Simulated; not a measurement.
# Hf2Mg: one candidate structure, part 3 of 3

Where does Hf2Mg go from the start given, AlB2 type (P6/mmm, No. 191)?

DFT PBE, scalar-relativistic, plane waves, PAW.

### Step 4. A loose first relaxation (candidate A)

Input file input.yaml:

```yaml
crystal:
  lattice:
    - [5.0606999681, 0.0, 0.0]
    - [-2.5303499841, 4.3826947333, 0.0]
    - [0.0, 0.0, 2.9376170146]
  atoms:
    - { symbol: Mg, position: [0.0, 0.0, 0.0] }
    - { symbol: Hf, position: [0.3333333333, 0.6666666667, 0.5] }
    - { symbol: Hf, position: [0.6666666667, 0.3333333333, 0.5] }
basis:
  ecutwfc: 420
kpoints:
  mp_grid: { grid: [6, 6, 6] }
hamiltonian:
  xc: pbe
scf:
  occupations: { method: gaussian, width: 0.1 }
  lower_state_search: "off"
output:
  forces: true
  stress: true
  eigenvalues: true
relax:
  adjacent_minimum: "off"
  f_tol: 0.04
  max_steps: 70
  cell: { stress_tol: 0.4 }
```

Run with:

```bash
> dft run input.yaml --threads 1 --pin off --max-ram 2560MiB --backend cpu --events-out ev --progress --plain --runs-dir out
```

The log of the run, cut to the lines that bear on the results:

```text
Warning: RAYON_NUM_THREADS=1 ignored (pool sized by the plan → 1); use --threads N
[...]
Pseudopotentials: kind: paw
Pseudopotential: Mg, paw, valence charge 10, recommended cutoff 420 eV (normal), Mg.paw
Pseudopotential: Hf, paw, valence charge 26, recommended cutoff 420 eV (normal), Hf.paw
Functional definition: PBE
[...]
Crystal: 3 atoms, lattice volume = 65.155 Å³
[...]
  cell:  # Å, volume = 65.9664 Å³
    - [5.076882590497367, 2.8959816077014996e-11, -1.2110779150300694e-34]
    - [-2.5384412952737634, 4.39670929538719, -1.4921095232117154e-34]
    - [-7.030021759017763e-35, -1.4060043518035525e-34, 2.9552759928297365]
  atoms:
    - { symbol: Mg, position: [-2.582631109969873e-34, -2.9875794496035334e-34, 0.0] }
    - { symbol: Hf, position: [0.33333333333333326, 0.6666666666666666, 0.49999999999999994] }
    - { symbol: Hf, position: [0.6666666666666665, 0.33333333333333326, 0.49999999999999994] }
```

Run time: 16 s. Hardware: 1 thread of Arm Neoverse V1, shared host; peak memory 0.37 GiB.

The steps of the relaxation:

```csv
step,E - E(step 1) (eV/cell),largest force component (eV/Å),pressure (GPa),volume (Å³)
1,0.0000,0.0000,0.96,65.15
2,-0.0007,0.0000,-0.75,66.59
3,-0.0024,0.0000,-0.02,65.97
4,-0.0025,0.0000,-0.02,65.97
```

Step 1 is the start. Step 4 repeats the geometry before it on a plane-wave basis chosen anew for that cell, so its energy need not be comparable with the rows above.

|  | before | after | change |
| --- | --- | --- | --- |
| a (Å) | 5.061 | 5.077 | +0.3 % |
| b (Å) | 5.061 | 5.077 | +0.3 % |
| c (Å) | 2.938 | 2.955 | +0.6 % |
| volume (Å³/atom) | 21.72 | 21.99 | +1.2 % |
| shortest distance (Å) | 2.922 | 2.931 | +0.3 % |
| space group (0.01 Å) | P6/mmm | P6/mmm | same |

Forces and stress were held to the start's 24 operations: a distortion of lower symmetry was not tested.

### Step 5. Full relaxation (candidate A)

Input file input.yaml:

```yaml
crystal:
  lattice:
    - [5.0768825905, 0.0, 0.0]
    - [-2.5384412952, 4.3967092954, 0.0]
    - [0.0, 0.0, 2.9552759928]
  atoms:
    - { symbol: Mg, position: [0.0, 0.0, 0.0] }
    - { symbol: Hf, position: [0.3333333333, 0.6666666667, 0.5] }
    - { symbol: Hf, position: [0.6666666667, 0.3333333333, 0.5] }
basis:
  ecutwfc: 420
kpoints:
  mp_grid: { grid: [12, 12, 16] }
hamiltonian:
  xc: pbe
scf:
  occupations: { method: gaussian, width: 0.1 }
output:
  forces: true
  stress: true
  eigenvalues: true
relax:
  adjacent_minimum: "off"
  f_tol: 0.01
  max_steps: 80
  cell: { stress_tol: 0.05 }
```

Run with:

```bash
> dft run input.yaml --threads 1 --pin off --max-ram 2560MiB --backend cpu --events-out ev --progress --plain --runs-dir out
```

The log of the run:

```text
Warning: RAYON_NUM_THREADS=1 ignored (pool sized by the plan → 1); use --threads N
[... 9 set-up lines as earlier in the session ...]
Crystal: 3 atoms, lattice volume = 65.966 Å³
Basis set: ecut = 420 eV, 1263 PW (Γ), exchange–correlation on 72×72×40 points (8 copies of the dense FFT grid, shifted against one another)
Bands: 38, of which v1, the nominal top of the filled ones, is band 31 counted from 1 (30 counted from 0)
[... 1 set-up line as earlier in the session ...]
Space group: P6/mmm (ITA 191), of the structure as read, at distance tolerance 4.0e-5 Å
k-points: 171 of 2304
[... 8 set-up lines as earlier in the session ...]
SCF iter   1: F=—  HF=-33365.603758 eV  |F-HF|=—  |Δ(HF+E_count)|=         —  Δρ=5.85e-3  dr2=1.85e-2  ethr=1.77e-3  ⟨swp⟩=5.7  Hψ=26536  notcnv=0  defer=6
preconditioner: auto → Kerker (q_TF=auto, 2.700 Å⁻¹)  [metal: Δε(μ)=0.008 eV  Ē_g=16.956 eV  σ=0.100 eV  W_gap=0.05  n_scr=26 (ndim 8)  ℏωp=32.3 eV  f_vac=0.000  D(μ)=4.25/eV (n_scr^D=44)]
SCF iter   2: F=—  HF=-33365.600746 eV  |F-HF|=—  |Δ(HF+E_count)|=   3.01e-3  Δρ=3.32e-3  dr2=6.19e-3  ethr=2.99e-5  ⟨swp⟩=1.0  Hψ=8047  notcnv=0  defer=6
SCF iter   3: F=—  HF=-33365.599882 eV  |F-HF|=—  |Δ(HF+E_count)|=   8.64e-4  Δρ=5.02e-4  dr2=1.43e-4  ethr=9.98e-6  ⟨swp⟩=2.1  Hψ=7308  notcnv=0  defer=7
SCF iter   4: F=—  HF=-33365.599881 eV  |F-HF|=—  |Δ(HF+E_count)|=   6.37e-7  Δρ=2.93e-4  dr2=4.21e-5  ethr=2.31e-7  ⟨swp⟩=2.2  Hψ=11474  notcnv=0  defer=7
SCF iter   5: F=—  HF=-33365.599888 eV  |F-HF|=—  |Δ(HF+E_count)|=   6.91e-6  Δρ=1.00e-4  dr2=5.81e-6  ethr=6.79e-8  ⟨swp⟩=2.0  Hψ=9654  notcnv=0  defer=7
SCF iter   6: F=—  HF=-33365.599888 eV  |F-HF|=—  |Δ(HF+E_count)|=   8.08e-7  Δρ=2.45e-5  dr2=4.93e-7  ethr=9.37e-9  ⟨swp⟩=2.4  Hψ=11687  notcnv=0  defer=7
SCF iter   7: F=-33365.599887 eV  HF=-33365.599887 eV  |F-HF|=3.71e-8  |Δ(HF+E_count)|=   2.14e-7  Δρ=7.12e-6  dr2=3.45e-8  ethr=1.61e-10  ⟨swp⟩=9.2  Hψ=31295  notcnv=0
SCF 1 converged in 7 iterations: F = -33365.599887 eV  dr2 = 3.45e-8
relax step   1: F+E_penalty+E_count = -33365.59988733 eV  Δ(F+E_penalty+E_count) = +0.000e0 eV  max|allowed force component| = 8.018e-17 eV/Å  Δτ_max = 0.0000 Å  P = -0.205 GPa  Ω = 65.966 Å³  (7 SCF iters, dr2 threshold 1.00e-7 eV, accepted)
Crystal: 3 atoms, lattice volume = 65.634 Å³
[... 2 set-up lines as earlier in the session ...]
iter 1 solved again at ethr=5.05e-7 eV; its pass at ethr=3.10e-3 eV (dr2=3.13e-4 eV) is discarded
SCF iter   1: F=—  HF=-33365.601882 eV  |F-HF|=—  |Δ(HF+E_count)|=         —  Δρ=8.70e-4  dr2=5.01e-4  ethr=5.05e-7  ⟨swp⟩=3.1  Hψ=30915  notcnv=0
preconditioner: auto → Kerker (q_TF=auto, 2.703 Å⁻¹)  [metal: Δε(μ)=0.005 eV  Ē_g=16.974 eV  σ=0.100 eV  W_gap=0.03  n_scr=26 (ndim 8)  ℏωp=32.4 eV  f_vac=0.000  D(μ)=4.32/eV (n_scr^D=44)]
SCF iter   2: F=—  HF=-33365.601801 eV  |F-HF|=—  |Δ(HF+E_count)|=   8.11e-5  Δρ=5.01e-4  dr2=1.77e-4  ethr=5.05e-7  ⟨swp⟩=1.3  Hψ=6721  notcnv=0
SCF iter   3: F=—  HF=-33365.601798 eV  |F-HF|=—  |Δ(HF+E_count)|=   3.58e-6  Δρ=8.41e-5  dr2=6.35e-6  ethr=2.85e-7  ⟨swp⟩=2.0  Hψ=9724  notcnv=0
SCF iter   4: F=—  HF=-33365.601790 eV  |F-HF|=—  |Δ(HF+E_count)|=   7.59e-6  Δρ=5.47e-5  dr2=2.21e-6  ethr=1.02e-8  ⟨swp⟩=2.0  Hψ=11659  notcnv=0
SCF iter   5: F=-33365.601789 eV  HF=-33365.601789 eV  |F-HF|=5.90e-8  |Δ(HF+E_count)|=   5.88e-7  Δρ=1.04e-5  dr2=8.75e-8  ethr=4.84e-10  ⟨swp⟩=4.4  Hψ=27828  notcnv=0
SCF 2 converged in 5 iterations: F = -33365.601789 eV  dr2 = 8.75e-8
relax step   2: F+E_penalty+E_count = -33365.60178930 eV  Δ(F+E_penalty+E_count) = -1.902e-3 eV  max|allowed force component| = 1.789e-16 eV/Å  Δτ_max = 0.0000 Å  P = +0.158 GPa  Ω = 65.634 Å³  energy of the carried Pulay correction = +5.230e-5 eV  (5 SCF iters, dr2 threshold 3.00e-7 eV, accepted)
Crystal: 3 atoms, lattice volume = 65.864 Å³
iter 1 solved again at ethr=1.47e-7 eV; its pass at ethr=3.10e-3 eV (dr2=9.09e-5 eV) is discarded
SCF iter   1: F=—  HF=-33365.601832 eV  |F-HF|=—  |Δ(HF+E_count)|=         —  Δρ=3.33e-4  dr2=1.06e-4  ethr=1.47e-7  ⟨swp⟩=3.0  Hψ=28410  notcnv=0
preconditioner: auto → Kerker (q_TF=auto, 2.701 Å⁻¹)  [metal: Δε(μ)=0.006 eV  Ē_g=16.973 eV  σ=0.100 eV  W_gap=0.03  n_scr=26 (ndim 8)  ℏωp=32.4 eV  f_vac=0.000  D(μ)=4.36/eV (n_scr^D=44)]
SCF iter   2: F=—  HF=-33365.601848 eV  |F-HF|=—  |Δ(HF+E_count)|=   1.58e-5  Δρ=1.92e-4  dr2=4.37e-5  ethr=1.47e-7  ⟨swp⟩=1.2  Hψ=6569  notcnv=0
SCF iter   3: F=—  HF=-33365.601838 eV  |F-HF|=—  |Δ(HF+E_count)|=   9.36e-6  Δρ=4.63e-5  dr2=2.26e-6  ethr=7.05e-8  ⟨swp⟩=2.0  Hψ=9936  notcnv=0
SCF iter   4: F=—  HF=-33365.601835 eV  |F-HF|=—  |Δ(HF+E_count)|=   2.98e-6  Δρ=2.84e-5  dr2=9.47e-7  ethr=3.65e-9  ⟨swp⟩=2.1  Hψ=11661  notcnv=0
SCF iter   5: F=-33365.601835 eV  HF=-33365.601835 eV  |F-HF|=9.48e-8  |Δ(HF+E_count)|=   2.51e-7  Δρ=7.82e-6  dr2=4.85e-8  ethr=3.64e-10  ⟨swp⟩=3.5  Hψ=29655  notcnv=0
the search or the solves at the SCF's close seem to have found levels that the self-consistency loop had missed (the run counts 1). By its estimate they hold under 1e-12 electrons; where the run keeps them, the occupations were computed again with them
SCF 3 converged in 5 iterations: F = -33365.601835 eV  dr2 = 4.85e-8
relax step   3: F+E_penalty+E_count = -33365.60183497 eV  Δ(F+E_penalty+E_count) = -4.567e-5 eV  max|allowed force component| = 1.480e-16 eV/Å  Δτ_max = 0.0000 Å  P = -0.116 GPa  Ω = 65.864 Å³  energy of the carried Pulay correction = +1.930e-5 eV  (5 SCF iters, dr2 threshold 2.26e-7 eV, accepted)
Crystal: 3 atoms, lattice volume = 65.765 Å³
iter 1 solved again at ethr=1.93e-8 eV; its pass at ethr=3.10e-3 eV (dr2=1.20e-5 eV) is discarded
SCF iter   1: F=—  HF=-33365.601872 eV  |F-HF|=—  |Δ(HF+E_count)|=         —  Δρ=1.23e-4  dr2=1.37e-5  ethr=1.93e-8  ⟨swp⟩=3.0  Hψ=28224  notcnv=0
preconditioner: auto → Kerker (q_TF=auto, 2.702 Å⁻¹)  [metal: Δε(μ)=0.004 eV  Ē_g=16.973 eV  σ=0.100 eV  W_gap=0.02  n_scr=26 (ndim 8)  ℏωp=32.4 eV  f_vac=0.000  D(μ)=4.34/eV (n_scr^D=44)]
SCF iter   2: F=—  HF=-33365.601904 eV  |F-HF|=—  |Δ(HF+E_count)|=   3.20e-5  Δρ=7.04e-5  dr2=5.66e-6  ethr=1.93e-8  ⟨swp⟩=1.5  Hψ=7920  notcnv=0
SCF iter   3: F=—  HF=-33365.601903 eV  |F-HF|=—  |Δ(HF+E_count)|=   9.28e-7  Δρ=2.08e-5  dr2=3.89e-7  ethr=9.12e-9  ⟨swp⟩=2.0  Hψ=9926  notcnv=0
SCF iter   4: F=—  HF=-33365.601903 eV  |F-HF|=—  |Δ(HF+E_count)|=   6.17e-7  Δρ=9.72e-6  dr2=1.08e-7  ethr=1.47e-10  ⟨swp⟩=5.7  Hψ=28339  notcnv=0
SCF iter   5: F=-33365.601903 eV  HF=-33365.601903 eV  |F-HF|=1.22e-8  |Δ(HF+E_count)|=   2.65e-8  Δρ=2.53e-6  dr2=5.21e-9  ethr=1.47e-10  ⟨swp⟩=4.5  Hψ=23436  notcnv=0
SCF 4 converged in 5 iterations: F = -33365.601903 eV  dr2 = 5.21e-9
relax step   4: F+E_penalty+E_count = -33365.60190277 eV  Δ(F+E_penalty+E_count) = -6.780e-5 eV  max|allowed force component| = 1.665e-16 eV/Å  Δτ_max = 0.0000 Å  P = +0.000 GPa  Ω = 65.765 Å³  energy of the carried Pulay correction = +3.354e-5 eV  (5 SCF iters, dr2 threshold 9.11e-8 eV, accepted)
Initial wavefunctions: pseudopotential atomic-orbital guess (no wavefunctions were taken with the density)
iter 1 solved again at ethr=3.60e-10 eV; its pass at ethr=3.10e-3 eV (dr2=2.23e-7 eV) is discarded
SCF iter   1: F=—  HF=-33365.601835 eV  |F-HF|=—  |Δ(HF+E_count)|=         —  Δρ=1.32e-5  dr2=9.95e-9  ethr=3.60e-10  ⟨swp⟩=4.8  Hψ=52769  notcnv=0
preconditioner: auto → Kerker (q_TF=auto, 2.702 Å⁻¹)  [metal: Δε(μ)=0.004 eV  Ē_g=16.974 eV  σ=0.100 eV  W_gap=0.02  n_scr=26 (ndim 8)  ℏωp=32.4 eV  f_vac=0.000  D(μ)=4.34/eV (n_scr^D=44)]
SCF iter   2: F=—  HF=-33365.601869 eV  |F-HF|=—  |Δ(HF+E_count)|=   3.46e-5  Δρ=7.47e-6  dr2=9.16e-9  ethr=1.61e-11  ⟨swp⟩=3.1  Hψ=13560  notcnv=0
SCF iter   3: F=—  HF=-33365.601869 eV  |F-HF|=—  |Δ(HF+E_count)|=   4.71e-8  Δρ=4.28e-6  dr2=2.88e-9  ethr=1.48e-11  ⟨swp⟩=2.0  Hψ=10157  notcnv=0
SCF iter   4: F=—  HF=-33365.601869 eV  |F-HF|=—  |Δ(HF+E_count)|=   2.37e-8  Δρ=1.19e-6  dr2=4.98e-10  ethr=4.65e-12  ⟨swp⟩=2.3  Hψ=9539  notcnv=0
SCF iter   5: F=—  HF=-33365.601869 eV  |F-HF|=—  |Δ(HF+E_count)|=   1.49e-9  Δρ=2.52e-7  dr2=6.22e-11  ethr=1.00e-12  ⟨swp⟩=2.1  Hψ=10101  notcnv=0
SCF iter   6: F=-33365.601869 eV  HF=-33365.601869 eV  |F-HF|=2.18e-11  |Δ(HF+E_count)|=  2.18e-11  Δρ=4.67e-8  dr2=1.47e-12  ethr=1.00e-12  ⟨swp⟩=6.9  Hψ=34429  notcnv=0
SCF 5 converged in 6 iterations: F = -33365.601869 eV  dr2 = 1.47e-12
relax step   5: F+E_penalty+E_count = -33365.60186942 eV  Δ(F+E_penalty+E_count) = +3.335e-5 eV  max|allowed force component| = 1.110e-16 eV/Å  Δτ_max = 0.0000 Å  P = +0.001 GPa  Ω = 65.765 Å³  stress off target by 6.55e-4 GPa  SCF on the basis re-selected at this cell (its energy is not comparable with the rows above)  (6 SCF iters)
basis re-selected at this cell: Δ(F+E_penalty+E_count) = +3.335e-5 eV, ΔP = +0.000 GPa vs the last step (what re-selecting the basis moved, of the pressure what is left beyond the Pulay correction that the steps carried, after the strain that the cell walked since its last selection, with what the two solves' SCF thresholds leave and, on support functions, any second-order correction that the steps lacked; it is no measure of the basis error at this ecutwfc). This SCF's stress stands 6.55e-4 GPa from its target on what of the cell is left free (relax.cell.stress_tol is 5.00e-2 GPa) and its largest allowed force component is 1.11e-16 eV/Å (relax.f_tol is 1.00e-2 eV/Å): within both
SCF converged after 6 iterations
Free energy (F): -33365.601869 eV
Harris-Foulkes:  -33365.601869 eV  (|F-HF|=2.18e-11)
Internal energy: -33365.580160 eV  (E = F + TS)
E sigma→0 (E₀):  -33365.591015 eV
Entropy (-TS):   -0.021709 eV (-7.236 meV/atom)
Fermi energy:    15.148548 eV
--- Per-component energies (eV) ---
  E_band       = -417.024173
  E_kinetic    = 926.136620
  E_local      = -12940.869713  (includes V_loc(G=0)·N_el)
  E_nonlocal   = -2393.500475
  E_hartree    = 5872.212873
  E_xc         = -629.202148
  E_vxc        = -569.837908  (∫ρ·V_xc dr)
  E_paw        = -14147.556325  (= ΣΔE_a)
  E_vpaw       = 2816.621520  (= ΣTr[D̂ρ^β])
  E_aug_tail   = -0.000006  (compensation charges beyond the density's cutoff)
  E_ewald      = -10052.800985
  E_smearing   = -0.021709  (= −TS)
  E_closure    = -0.000000  (closes the sum)
  Σ components = -33365.601869   (vs F -33365.601869, Δ=0.00e0)
--- Forces (eV/Å), atoms counted from 1 ---
  atom   1  Mg     0.00000000     0.00000000     0.00000000
  atom   2  Hf     0.00000000     0.00000000     0.00000000
  atom   3  Hf    -0.00000000    -0.00000000     0.00000000
  max |Σ_I F_I| component: 1.06e-30 eV/Å
--- Stress (GPa, compression-positive) ---
        0.000655      -0.000000       0.000000
        0.000000       0.000655       0.000000
        0.000000       0.000000       0.000330
  P = ⅓ Tr σ = 0.0005 GPa (0.005 kbar)
--- Band table (eV; the first three rows and the last of 171) ---
  k-point 0: bands = ["-59.6657", "-46.5933", "-46.5056", "-26.4235", "-26.4078", "-26.4078", "-15.5705", "-15.5705", "-14.9725", "-14.9725", "-14.8972", "-14.7725", "3.4269", "3.4376", "3.4456", "3.4456", "3.4771", "3.4771", "3.4828", "3.4828", "3.4964", "3.4964", "3.5052", "3.5206", "3.5211", "3.5397", "8.2562", "13.6780", "13.9017", "13.9017", "14.3375", "15.5720", "15.5720", "18.5444", "18.7095", "18.7095", "20.1527", "20.1527"]
  k-point 1: bands = ["-59.6656", "-46.5915", "-46.5040", "-26.4249", "-26.4076", "-26.4076", "-15.5669", "-15.5669", "-14.9698", "-14.9698", "-14.9277", "-14.8006", "3.4270", "3.4377", "3.4473", "3.4473", "3.4786", "3.4786", "3.4823", "3.4823", "3.4958", "3.4958", "3.5019", "3.5207", "3.5212", "3.5363", "8.3455", "13.7840", "13.9406", "13.9406", "14.5195", "15.5314", "15.5314", "18.3463", "18.3463", "18.5819", "20.4024", "20.4024"]
  k-point 2: bands = ["-59.6653", "-46.5867", "-46.4993", "-26.4289", "-26.4072", "-26.4072", "-15.5569", "-15.5569", "-15.0139", "-14.9620", "-14.9620", "-14.8800", "3.4274", "3.4380", "3.4524", "3.4524", "3.4806", "3.4806", "3.4831", "3.4831", "3.4928", "3.4943", "3.4943", "3.5207", "3.5213", "3.5271", "8.6056", "14.0558", "14.0558", "14.0828", "15.0576", "15.3881", "15.3881", "17.7886", "17.7886", "18.6923", "19.8300", "19.8300"]
  k-point 170: bands = ["-59.6631", "-46.5052", "-46.5052", "-26.4606", "-26.4041", "-26.4041", "-15.5653", "-15.5653", "-15.5484", "-15.1933", "-15.1933", "-14.8234", "3.4432", "3.4432", "3.4502", "3.4691", "3.4691", "3.4781", "3.4781", "3.4815", "3.4815", "3.4925", "3.4978", "3.5186", "3.5186", "3.5270", "12.2239", "13.7247", "13.7713", "13.7713", "14.8726", "14.8726", "17.2973", "17.9342", "17.9342", "18.2013", "19.8858", "19.8858"]
--- Relaxed structure (4 steps of the walk, 4 accepted, 1 SCFs on fresh bases) ---
  F+E_penalty+E_count = -33365.60186942 eV   max|allowed force component| = 1.110e-16 eV/Å   (the final SCF, on the basis selected at the relaxed cell)
  cell:  # Å, volume = 65.7654 Å³
    - [5.050480430043861, -2.871748079592826e-11, 0.0]
    - [-2.5252402149970608, 4.3738443537485, 0.0]
    - [0.0, 0.0, 2.9771528555622653]
  atoms:
    - { symbol: Mg, position: [6.395398525193968e-35, 2.4639691208733454e-35, 0.0] }
    - { symbol: Hf, position: [0.33333333333333337, 0.6666666666666666, 0.5] }
    - { symbol: Hf, position: [0.6666666666666666, 0.3333333333333333, 0.5] }
```

Wall time 1.8 min (1 thread of Arm Neoverse V1, shared host); peak memory 0.57 GiB.

Relaxation path:

```
step  energy from step 1 (eV/cell)  largest force component (eV/Å)  pressure (GPa)  volume (Å³)
   1                        0.0000                          0.0000           -0.21        65.97
   2                       -0.0019                          0.0000            0.16        65.63
   3                       -0.0019                          0.0000           -0.12        65.86
   4                       -0.0020                          0.0000            0.00        65.77
   5                       -0.0020                          0.0000            0.00        65.77
```

Step 1 is the start. Step 5 repeats the geometry before it on a plane-wave basis chosen anew for that cell, so its energy need not be comparable with the rows above.

|  | before | after | change |
| --- | --- | --- | --- |
| a (Å) | 5.077 | 5.050 | -0.5 % |
| b (Å) | 5.077 | 5.050 | -0.5 % |
| c (Å) | 2.955 | 2.977 | +0.7 % |
| volume (Å³/atom) | 21.99 | 21.92 | -0.3 % |
| shortest distance (Å) | 2.931 | 2.916 | -0.5 % |
| space group (0.01 Å) | P6/mmm | P6/mmm | same |

Forces and stress were held to the start's 24 operations: a distortion of lower symmetry was not tested.

### Step 6. Changing settings: hubbard.sites [{species: Hf, l: d, u_eff: 5.0}], hubbard.double_counting amf

Input file input.yaml:

```yaml
crystal:
  lattice:
    - [5.05048043, 0.0, 0.0]
    - [-2.525240215, 4.3738443537, 0.0]
    - [0.0, 0.0, 2.9771528556]
  atoms:
    - { symbol: Mg, position: [0.0, 0.0, 0.0] }
    - { symbol: Hf, position: [0.3333333333, 0.6666666667, 0.5] }
    - { symbol: Hf, position: [0.6666666667, 0.3333333333, 0.5] }
basis:
  ecutwfc: 420
kpoints:
  mp_grid: { grid: [12, 12, 16] }
hamiltonian:
  xc: pbe
  hubbard: { sites: [{ species: Hf, l: d, u_eff: 5.0 }], double_counting: amf }
scf:
  occupations: { method: gaussian, width: 0.1 }
output:
  forces: true
  eigenvalues: true
  stress: true
```

Run with:

```bash
> dft run input.yaml --threads 1 --pin off --max-ram 2560MiB --backend cpu --events-out ev --progress --plain --runs-dir out
```

The log of the run, cut to the lines that bear on the results:

```text
Warning: RAYON_NUM_THREADS=1 ignored (pool sized by the plan → 1); use --threads N
Mg: projections on atomic orbitals take those of the free atom [He] 2s2 2p6 3s2, of charge +0.00 (hamiltonian.pseudopotentials.projection_atoms); the dataset's partial waves leave at most 2.0e-8 of an orbital's norm unspanned inside its sphere
[...]
--- Forces (eV/Å), atoms counted from 1 ---
  atom   1  Mg    -0.00000000    -0.00000000     0.00000000
  atom   2  Hf     0.00000000    -0.00000000     0.00000000
  atom   3  Hf     0.00000000     0.00000000     0.00000000
[...]
--- Stress (GPa, compression-positive) ---
       -0.138251      -0.000000       0.000000
       -0.000000      -0.138251       0.000000
        0.000000       0.000000       0.645899
  P = ⅓ Tr σ = 0.1231 GPa (1.231 kbar)
--- Band table (eV; the first three rows and the last of 171) ---
[...]
Occupation matrices written to <dir>
```

Wall time 37 s (1 thread of Arm Neoverse V1, shared host); peak memory 0.81 GiB.

| run | ending | energy change | pressure (GPa) | gap (eV) | force (eV/Å) | cycles | time |
| --- | --- | --- | --- | --- | --- | --- | --- |
| step 5 | converged | 0 | 0.0 | 0.00 | 0.00 | - | 1.8 min |
| variant | converged | -6.1 meV/atom (U changed: no physical gain or loss) | 0.1 | 0.00 | 0.00 | 11 | 37 s |

Changing the Hubbard U moves the energy by -6.1 meV/atom. The U term adds an energy of its own, so the shift says nothing about which run is better.

### Step 7. Results

This closing draws on all 3 parts.

Formation energies count from the elements, computed with the same settings in runs not shown here.

Rows marked E are candidates relaxed earlier by the same steps.

| candidate | start | space group at the end | atoms | volume (Å³/atom) | energy above the lowest (meV/atom) | gap on the mesh (eV) | formation energy (eV/atom) |
| --- | --- | --- | --- | --- | --- | --- | --- |
| E1 | ThCu2 type (P6/mmm, No. 191) | P6/mmm | 3 | 21.92 | 0.0 | 0.00 | +0.311 |
| A | AlB2 type (P6/mmm, No. 191) | P6/mmm | 3 | 21.92 | 0.0 | 0.00 | +0.311 |

**Reading.** E1 and A end within 0.1 meV/atom of each other in the same space group, most likely the same structure. Other structures, not tried here, may lie lower. The lowest formation energy here, +0.31 eV/atom, is positive, so the elements lie lower than the structures tried; another structure of the compound can lie lower. The runs treat Hf without spin-orbit coupling.
